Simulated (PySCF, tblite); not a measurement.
# C₆H₆S: changes of charge, part 4 of 4

tblite 0.8.0 and PySCF 2.14.0. Atoms count from 0.

## Step 32: Single point (C₆H₆S+ (doublet), S[C]1C=CC=C[CH+]1): B3LYP-D3(BJ)/6-311+G**

Geometry: PBE0-D3(BJ)/def2-SVP.

Job settings and geometry (Å):

```
{"job": {"kind": "sp", "xc": "B3LYP", "basis": "6-311+G**", "d3": "d3bj", "grid": 2}, "charge": 1, "multiplicity": 2}
S      2.738624    -0.378676    -0.391361
C      1.067678    -0.148131    -0.156856
C      0.261365    -1.327692    -0.146864
C     -1.097965    -1.212887     0.037684
C     -1.677018     0.059032     0.213921
C     -0.884589     1.227346     0.204740
C      0.475901     1.136344     0.021941
H      3.122384     0.921515    -0.337862
H      0.726797    -2.307118    -0.285035
H     -1.726376    -2.105652     0.047649
H     -2.756868     0.143995     0.360374
H     -1.353290     2.203817     0.343265
H      1.096768     2.035298     0.013703
```

The program printed:

```text
final grid: 111232 points
cycle   1  E = -630.2223901373  dE =  2.014e-03  |g| = 2.285e-01  |ddm| = 1.283e+00
cycle   2  E = -630.1831699976  dE =  3.922e-02  |g| = 3.459e-01  |ddm| = 1.183e+00
cycle   3  E = -630.2478105621  dE = -6.464e-02  |g| = 8.408e-02  |ddm| = 7.192e-01
cycle   4  E = -630.2515668740  dE = -3.756e-03  |g| = 1.043e-02  |ddm| = 1.249e-01
cycle   5  E = -630.2516154294  dE = -4.856e-05  |g| = 6.867e-03  |ddm| = 3.246e-02
cycle   6  E = -630.2516465194  dE = -3.109e-05  |g| = 2.385e-03  |ddm| = 1.291e-02
cycle   7  E = -630.2516525317  dE = -6.012e-06  |g| = 1.336e-03  |ddm| = 9.547e-03
cycle   8  E = -630.2516559119  dE = -3.380e-06  |g| = 6.069e-04  |ddm| = 5.494e-03
cycle   9  E = -630.2516566605  dE = -7.485e-07  |g| = 2.321e-04  |ddm| = 3.691e-03
cycle  10  E = -630.2516567163  dE = -5.583e-08  |g| = 1.685e-04  |ddm| = 9.105e-04
cycle  11  E = -630.2516567382  dE = -2.192e-08  |g| = 6.859e-05  |ddm| = 7.879e-04
cycle  12  E = -630.2516567415  dE = -3.300e-09  |g| = 2.541e-05  |ddm| = 3.829e-04
converged SCF energy = -630.2516567415
```

Run time: 21 s. Hardware: 1 thread of Arm Neoverse V2, shared host; peak memory 0.95 GiB.

## Step 33: Single point (C₆H₆S): B3LYP-D3(BJ)/6-311+G** in acetonitrile

Geometry: PBE0-D3(BJ)/def2-SVP.

Job settings and geometry (Å):

```
{"job": {"kind": "sp", "xc": "B3LYP", "basis": "6-311+G**", "d3": "d3bj", "grid": 2, "solvent": "acetonitrile"}, "charge": 0, "multiplicity": 1}
S      2.814851    -0.370816    -0.328683
C      1.073652    -0.153151    -0.128737
C      0.269740    -1.300928    -0.133370
C     -1.108858    -1.189399     0.020654
C     -1.706151     0.060523     0.180544
C     -0.906733     1.202115     0.185219
C      0.474057     1.101620     0.032197
H      3.144763     0.935692    -0.271360
H      0.728106    -2.285096    -0.258675
H     -1.722541    -2.093501     0.014933
H     -2.788250     0.144078     0.300923
H     -1.359841     2.188689     0.309714
H      1.087758     2.005832     0.038388
```

The program printed:

```text
final grid: 111232 points
cycle   1  E = -630.5568654912  dE = -7.454e-04  |g| = 2.569e-02  |ddm| = 1.156e+00
cycle   2  E = -630.5568083015  dE =  5.719e-05  |g| = 3.047e-02  |ddm| = 2.618e-01
cycle   3  E = -630.5570563091  dE = -2.480e-04  |g| = 5.232e-03  |ddm| = 8.011e-02
cycle   4  E = -630.5570629730  dE = -6.664e-06  |g| = 1.319e-03  |ddm| = 1.570e-02
cycle   5  E = -630.5570633615  dE = -3.885e-07  |g| = 6.027e-04  |ddm| = 6.158e-03
cycle   6  E = -630.5570634599  dE = -9.834e-08  |g| = 1.280e-04  |ddm| = 1.755e-03
cycle   7  E = -630.5570634631  dE = -3.250e-09  |g| = 5.874e-05  |ddm| = 9.271e-04
converged SCF energy = -630.5570634631
```

It took 9 s on 1 thread of Arm Neoverse V2, shared host; peak memory 0.98 GiB.

## Step 34: Single point (C₆H₆S+ (doublet), S[C]1C=CC=C[CH+]1): B3LYP-D3(BJ)/6-311+G** in acetonitrile

Geometry: PBE0-D3(BJ)/def2-SVP.

Job settings and geometry (Å):

```
{"job": {"kind": "sp", "xc": "B3LYP", "basis": "6-311+G**", "d3": "d3bj", "grid": 2, "solvent": "acetonitrile"}, "charge": 1, "multiplicity": 2}
S      2.738624    -0.378676    -0.391361
C      1.067678    -0.148131    -0.156856
C      0.261365    -1.327692    -0.146864
C     -1.097965    -1.212887     0.037684
C     -1.677018     0.059032     0.213921
C     -0.884589     1.227346     0.204740
C      0.475901     1.136344     0.021941
H      3.122384     0.921515    -0.337862
H      0.726797    -2.307118    -0.285035
H     -1.726376    -2.105652     0.047649
H     -2.756868     0.143995     0.360374
H     -1.353290     2.203817     0.343265
H      1.096768     2.035298     0.013703
```

The program printed:

```text
final grid: 111232 points
cycle   1  E = -630.3364001306  dE = -6.278e-04  |g| = 2.116e-02  |ddm| = 6.043e-01
cycle   2  E = -630.3359112286  dE =  4.889e-04  |g| = 3.628e-02  |ddm| = 1.750e-01
cycle   3  E = -630.3366716147  dE = -7.604e-04  |g| = 3.449e-03  |ddm| = 6.330e-02
cycle   4  E = -630.3366782209  dE = -6.606e-06  |g| = 1.511e-03  |ddm| = 1.961e-02
cycle   5  E = -630.3366796592  dE = -1.438e-06  |g| = 4.902e-04  |ddm| = 4.581e-03
cycle   6  E = -630.3366801309  dE = -4.717e-07  |g| = 3.548e-04  |ddm| = 3.539e-03
cycle   7  E = -630.3366802777  dE = -1.468e-07  |g| = 1.492e-04  |ddm| = 1.771e-03
cycle   8  E = -630.3366803091  dE = -3.139e-08  |g| = 4.148e-05  |ddm| = 9.604e-04
cycle   9  E = -630.3366803111  dE = -1.996e-09  |g| = 1.712e-05  |ddm| = 1.813e-04
converged SCF energy = -630.3366803111
```

Run time: 17 s. Hardware: 1 thread of Arm Neoverse V2, shared host; peak memory 0.99 GiB.

## Step 35: Changes of charge: B3LYP-D3(BJ)/6-311+G**

This step combines the energies above: geometries from PBE0-D3(BJ)/def2-SVP, zero-point and thermal terms from PBE0-D3(BJ)/def2-SVP.

Job settings and geometry (Å):

```
{"job": {"kind": "rx", "dirs": [1], "geom": {"xc": "PBE0", "basis": "def2-SVP", "d3": "d3bj", "grid": 1}, "hess": 1, "level": {"xc": "B3LYP", "basis": "6-311+G**", "d3": "d3bj", "solvents": ["acetonitrile"]}}, "charge": 0, "multiplicity": 1}
S      2.814851    -0.370816    -0.328683
C      1.073652    -0.153151    -0.128737
C      0.269740    -1.300928    -0.133370
C     -1.108858    -1.189399     0.020654
C     -1.706151     0.060523     0.180544
C     -0.906733     1.202115     0.185219
C      0.474057     1.101620     0.032197
H      3.144763     0.935692    -0.271360
H      0.728106    -2.285096    -0.258675
H     -1.722541    -2.093501     0.014933
H     -2.788250     0.144078     0.300923
H     -1.359841     2.188689     0.309714
H      1.087758     2.005832     0.038388
```

Output (the driver's rows laid out field by field):

```text
ionisation and electron attachment, B3LYP-D3(BJ)/6-311+G** // PBE0-D3(BJ)/def2-SVP

row 1
  change                  oxidation
  charge                  1
  multiplicity            2
  vertical_ev             8.1985
  vertical_s2             0.761
  formula                 C6H6S
  smiles                  S[C]1C=CC=C[CH+]1
  kept                    yes
  pieces                  1
  point_group             Cs
  adiabatic_electronic_ev 8.1094
  adiabatic_ev            8.1156
  free_energy_ev          8.1083
  s2                      0.762
  bonds_moved             0 1 1.766 1.703; 1 2 1.401 1.429; 1 6 1.4 1.425; 4 5 1.394 1.412
  spin_on                 0 S 0.436; 4 C 0.305; 2 C 0.134; 1 C 0.13
  charge_moved            0 S 0.381; 4 C 0.13
  vertical_back_ev        7.9703
  relaxation_parent_ev    0.1391
  relaxation_ion_ev       0.0891
  reorganisation_ev       0.2282
  solution                solvent acetonitrile, absolute_potential_v 5.9959, solvation_parent_kj -19.41, solvation_ion_kj -223.23
```

Run time: 89 s. Hardware: 1 thread of Arm Neoverse V2, shared host; peak memory 0.99 GiB.

Energy taken up on oxidation, or given off on reduction (eV; adiabatic with zero-point energy):

```csv
change,product,vertical,adiabatic,free energy,reorganisation,⟨S²⟩
oxidation (multiplicity 2),S[C]1C=CC=C[CH+]1,8.20,8.12,8.11,0.23,0.76
```

On oxidation to multiplicity 2 charge changes most on S0 (+0.38 e), C4 (+0.13 e); the spin sits on S0 (0.44), C4 (0.30), C2 (0.13); the bond S0–C1 goes from 1.766 to 1.703 Å; the absolute potential is 6.00 V in acetonitrile.

## Step 36: Single point (C6H6S): M06-2X/def2-SVP

Geometry: PBE0-D3(BJ)/def2-SVP.

Settings changed since step 35:

```diff
@@ -1,2 +1,2 @@
-{"job": {"kind": "rx", "dirs": [1], "geom": {"xc": "PBE0", "basis": "def2-SVP", "d3": "d3bj", "grid": 1}, "hess": 1, "level": {"xc": "B3LYP", "basis": "6-311+G**", "d3": "d3bj", "solvents": ["acetonitrile"]}}, "charge": 0, "multiplicity": 1}
+{"job": {"kind": "sp", "xc": "M06-2X", "basis": "def2-SVP", "grid": 0}, "charge": 0, "multiplicity": 1}
 S      2.814851    -0.370816    -0.328683
```

The program printed:

```text
final grid: 11864 points
cycle   1  E = -629.9504473145  dE =  1.354e+00  |g| = 3.229e-01  |ddm| = 4.317e+00
cycle   2  E = -629.9739955699  dE = -2.355e-02  |g| = 2.182e-01  |ddm| = 8.072e-01
cycle   3  E = -629.9857145327  dE = -1.172e-02  |g| = 7.279e-02  |ddm| = 3.436e-01
cycle   4  E = -629.9869538023  dE = -1.239e-03  |g| = 3.424e-02  |ddm| = 1.244e-01
cycle   5  E = -629.9872971782  dE = -3.434e-04  |g| = 3.989e-03  |ddm| = 4.562e-02
cycle   6  E = -629.9873013384  dE = -4.160e-06  |g| = 1.452e-03  |ddm| = 6.972e-03
cycle   7  E = -629.9873019585  dE = -6.201e-07  |g| = 3.303e-04  |ddm| = 2.189e-03
cycle   8  E = -629.9873019910  dE = -3.252e-08  |g| = 1.795e-04  |ddm| = 6.927e-04
cycle   9  E = -629.9873020017  dE = -1.070e-08  |g| = 4.227e-05  |ddm| = 2.859e-04
cycle  10  E = -629.9873020025  dE = -7.659e-10  |g| = 1.591e-05  |ddm| = 9.028e-05
converged SCF energy = -629.9873020025
```

It took 2.5 s on 1 thread of Arm Neoverse V2, shared host; peak memory 0.42 GiB.

It converged, yet the result is unsound: grid level 0 is too coarse.

## Step 37: Single point (C6H6S+ (doublet)): M06-2X/def2-SVP

Geometry: PBE0-D3(BJ)/def2-SVP, that of another charge or spin state.

Settings changed since step 36:

```diff
@@ -1,2 +1,2 @@
-{"job": {"kind": "sp", "xc": "M06-2X", "basis": "def2-SVP", "grid": 0}, "charge": 0, "multiplicity": 1}
+{"job": {"kind": "sp", "xc": "M06-2X", "basis": "def2-SVP", "grid": 0}, "charge": 1, "multiplicity": 2}
 S      2.814851    -0.370816    -0.328683
```

The program printed:

```text
final grid: 11864 points
cycle   1  E = -629.6665040430  dE = -1.328e-02  |g| = 1.451e-01  |ddm| = 5.881e-01
cycle   2  E = -629.6648832788  dE =  1.621e-03  |g| = 1.557e-01  |ddm| = 4.007e-01
cycle   3  E = -629.6786081071  dE = -1.372e-02  |g| = 3.172e-02  |ddm| = 2.116e-01
cycle   4  E = -629.6791913961  dE = -5.833e-04  |g| = 4.213e-03  |ddm| = 3.687e-02
cycle   5  E = -629.6792181450  dE = -2.675e-05  |g| = 2.716e-03  |ddm| = 8.944e-03
cycle   6  E = -629.6792300640  dE = -1.192e-05  |g| = 1.030e-03  |ddm| = 5.958e-03
cycle   7  E = -629.6792333006  dE = -3.237e-06  |g| = 6.018e-04  |ddm| = 3.758e-03
cycle   8  E = -629.6792339794  dE = -6.788e-07  |g| = 2.639e-04  |ddm| = 1.676e-03
cycle   9  E = -629.6792341463  dE = -1.669e-07  |g| = 1.357e-04  |ddm| = 9.035e-04
cycle  10  E = -629.6792341821  dE = -3.584e-08  |g| = 5.788e-05  |ddm| = 4.056e-04
cycle  11  E = -629.6792341922  dE = -1.012e-08  |g| = 3.811e-05  |ddm| = 2.165e-04
cycle  12  E = -629.6792341958  dE = -3.571e-09  |g| = 2.274e-05  |ddm| = 1.241e-04
converged SCF energy = -629.6792341958
```

It took 5.3 s on 1 thread of Arm Neoverse V2, shared host; peak memory 0.42 GiB.

A normal end doesn't make this result sound: grid level 0 is too coarse.

## Step 38: Single point (C6H6S): M06-2X/def2-SVP

Geometry: PBE0-D3(BJ)/def2-SVP, that of another charge or spin state.

Job settings and geometry (Å):

```
{"job": {"kind": "sp", "xc": "M06-2X", "basis": "def2-SVP", "grid": 0}, "charge": 0, "multiplicity": 1}
S      2.738624    -0.378676    -0.391361
C      1.067678    -0.148131    -0.156856
C      0.261365    -1.327692    -0.146864
C     -1.097965    -1.212887     0.037684
C     -1.677018     0.059032     0.213921
C     -0.884589     1.227346     0.204740
C      0.475901     1.136344     0.021941
H      3.122384     0.921515    -0.337862
H      0.726797    -2.307118    -0.285035
H     -1.726376    -2.105652     0.047649
H     -2.756868     0.143995     0.360374
H     -1.353290     2.203817     0.343265
H      1.096768     2.035298     0.013703
```

The program printed:

```text
final grid: 11864 points
cycle   1  E = -629.9456232244  dE =  1.360e+00  |g| = 3.223e-01  |ddm| = 4.288e+00
cycle   2  E = -629.9689679808  dE = -2.334e-02  |g| = 2.198e-01  |ddm| = 8.044e-01
cycle   3  E = -629.9809596126  dE = -1.199e-02  |g| = 7.403e-02  |ddm| = 3.445e-01
cycle   4  E = -629.9822674130  dE = -1.308e-03  |g| = 3.387e-02  |ddm| = 1.244e-01
cycle   5  E = -629.9826052151  dE = -3.378e-04  |g| = 4.053e-03  |ddm| = 4.547e-02
cycle   6  E = -629.9826095254  dE = -4.310e-06  |g| = 1.474e-03  |ddm| = 7.184e-03
cycle   7  E = -629.9826101625  dE = -6.371e-07  |g| = 3.200e-04  |ddm| = 2.211e-03
cycle   8  E = -629.9826101922  dE = -2.967e-08  |g| = 1.813e-04  |ddm| = 6.765e-04
cycle   9  E = -629.9826102030  dE = -1.082e-08  |g| = 4.299e-05  |ddm| = 2.873e-04
cycle  10  E = -629.9826102038  dE = -7.700e-10  |g| = 1.674e-05  |ddm| = 9.027e-05
converged SCF energy = -629.9826102038
```

Wall time 2.6 s (1 thread of Arm Neoverse V2, shared host); peak memory 0.42 GiB.

The run ended normally, but its values are not to be used for the molecule: grid level 0 is too coarse.

## Step 39: Single point (C6H6S+ (doublet), S[C]1C=CC=C[CH+]1): M06-2X/def2-SVP

Geometry: PBE0-D3(BJ)/def2-SVP.

Settings changed since step 38:

```diff
@@ -1,2 +1,2 @@
-{"job": {"kind": "sp", "xc": "M06-2X", "basis": "def2-SVP", "grid": 0}, "charge": 0, "multiplicity": 1}
+{"job": {"kind": "sp", "xc": "M06-2X", "basis": "def2-SVP", "grid": 0}, "charge": 1, "multiplicity": 2}
 S      2.738624    -0.378676    -0.391361
```

The program printed:

```text
final grid: 11864 points
cycle   1  E = -629.6714810030  dE = -1.296e-02  |g| = 1.455e-01  |ddm| = 5.617e-01
cycle   2  E = -629.6704676303  dE =  1.013e-03  |g| = 1.533e-01  |ddm| = 3.668e-01
cycle   3  E = -629.6834105572  dE = -1.294e-02  |g| = 2.907e-02  |ddm| = 1.935e-01
cycle   4  E = -629.6838975333  dE = -4.870e-04  |g| = 4.582e-03  |ddm| = 3.415e-02
cycle   5  E = -629.6839280948  dE = -3.056e-05  |g| = 3.288e-03  |ddm| = 9.479e-03
cycle   6  E = -629.6839451785  dE = -1.708e-05  |g| = 1.196e-03  |ddm| = 7.244e-03
cycle   7  E = -629.6839495574  dE = -4.379e-06  |g| = 7.900e-04  |ddm| = 4.338e-03
cycle   8  E = -629.6839507080  dE = -1.151e-06  |g| = 2.768e-04  |ddm| = 2.181e-03
cycle   9  E = -629.6839509701  dE = -2.621e-07  |g| = 1.489e-04  |ddm| = 1.153e-03
cycle  10  E = -629.6839510247  dE = -5.458e-08  |g| = 7.394e-05  |ddm| = 5.289e-04
cycle  11  E = -629.6839510385  dE = -1.384e-08  |g| = 4.495e-05  |ddm| = 2.714e-04
cycle  12  E = -629.6839510425  dE = -4.025e-09  |g| = 2.114e-05  |ddm| = 1.424e-04
converged SCF energy = -629.6839510425
```

Wall time 5.3 s (1 thread of Arm Neoverse V2, shared host); peak memory 0.42 GiB.

It converged, yet the result is unsound: grid level 0 is too coarse.

## Step 40: Changes of charge: M06-2X/def2-SVP

This step combines the energies above: geometries from PBE0-D3(BJ)/def2-SVP, zero-point and thermal terms from PBE0-D3(BJ)/def2-SVP.

Job settings and geometry (Å):

```
{"job": {"kind": "rx", "dirs": [1], "geom": {"xc": "PBE0", "basis": "def2-SVP", "d3": "d3bj", "grid": 1}, "hess": 1, "level": {"xc": "M06-2X", "basis": "def2-SVP", "grid": 0}}, "charge": 0, "multiplicity": 1}
S      2.814851    -0.370816    -0.328683
C      1.073652    -0.153151    -0.128737
C      0.269740    -1.300928    -0.133370
C     -1.108858    -1.189399     0.020654
C     -1.706151     0.060523     0.180544
C     -0.906733     1.202115     0.185219
C      0.474057     1.101620     0.032197
H      3.144763     0.935692    -0.271360
H      0.728106    -2.285096    -0.258675
H     -1.722541    -2.093501     0.014933
H     -2.788250     0.144078     0.300923
H     -1.359841     2.188689     0.309714
H      1.087758     2.005832     0.038388
```

Output (the driver's rows laid out field by field):

```text
ionisation and electron attachment, M06-2X/def2-SVP // PBE0-D3(BJ)/def2-SVP

row 1
  change                  oxidation
  charge                  1
  multiplicity            2
  vertical_ev             8.383
  vertical_s2             0.764
  formula                 C6H6S
  smiles                  S[C]1C=CC=C[CH+]1
  kept                    yes
  pieces                  1
  point_group             Cs
  adiabatic_electronic_ev 8.2546
  adiabatic_ev            8.2609
  free_energy_ev          8.2535
  s2                      0.766
  bonds_moved             0 1 1.766 1.703; 1 2 1.401 1.429; 1 6 1.4 1.425; 4 5 1.394 1.412
  spin_on                 0 S 0.444; 4 C 0.313; 2 C 0.131; 1 C 0.124
  charge_moved            0 S 0.373; 4 C 0.133
  vertical_back_ev        8.1269
  relaxation_parent_ev    0.1277
  relaxation_ion_ev       0.1284
  reorganisation_ev       0.2561
```

Run time: 16 s. Hardware: 1 thread of Arm Neoverse V2, shared host; peak memory 0.42 GiB.

Diagnosis: the input is at fault (the grid is far too coarse), so its values are no properties of the molecule.

## Step 41: Summary of results

What follows sums up all 4 parts.

| quantity | value |
| --- | --- |
| strongest single infrared mode (GFN2-xTB) | 2428 cm⁻¹, 94 km/mol |
| zero-point energy (GFN2-xTB) | 60.3 kcal/mol |
| point group | Cs |
| rotational constants (main isotopes) | 5.60, 1.58, 1.23 GHz |
| surface potential, least and greatest | -0.81 V and 1.39 V |
| ionisation energy (wB97X-D3(BJ)/ma-def2-TZVP) | vertical 8.39 eV, adiabatic 8.25 eV |
| ionisation energy (wB97X-D3(BJ)/6-31G*) | vertical 8.29 eV, adiabatic 8.16 eV |
| ionisation energy (HSE06/ma-def2-TZVP) | vertical 8.18 eV, adiabatic 8.07 eV |
| ionisation energy (B3LYP-D3(BJ)/6-311+G**) | vertical 8.20 eV, adiabatic 8.12 eV |
| runs | 0 failed, 5 ended on unsound input |

**Reading.** All 33 modes are real, so the xTB geometry is a minimum. The strongest single mode, at 2428 cm⁻¹, moves mainly H7. GFN2-xTB is a fitted tight-binding method: band positions and strengths are rough. Its intensities can rank the bands wrongly. Over 3 steps the energy fell by 0.038 eV; of the close pairs, S0–H7 changed most, 1.332 to 1.349 Å (PBE0/def2-SVP). At wB97X-D3(BJ)/ma-def2-TZVP, relaxation with the zero-point term after oxidation moves the energy taken up from 8.39 eV (vertical) to 8.25 eV (adiabatic, with zero-point energy).
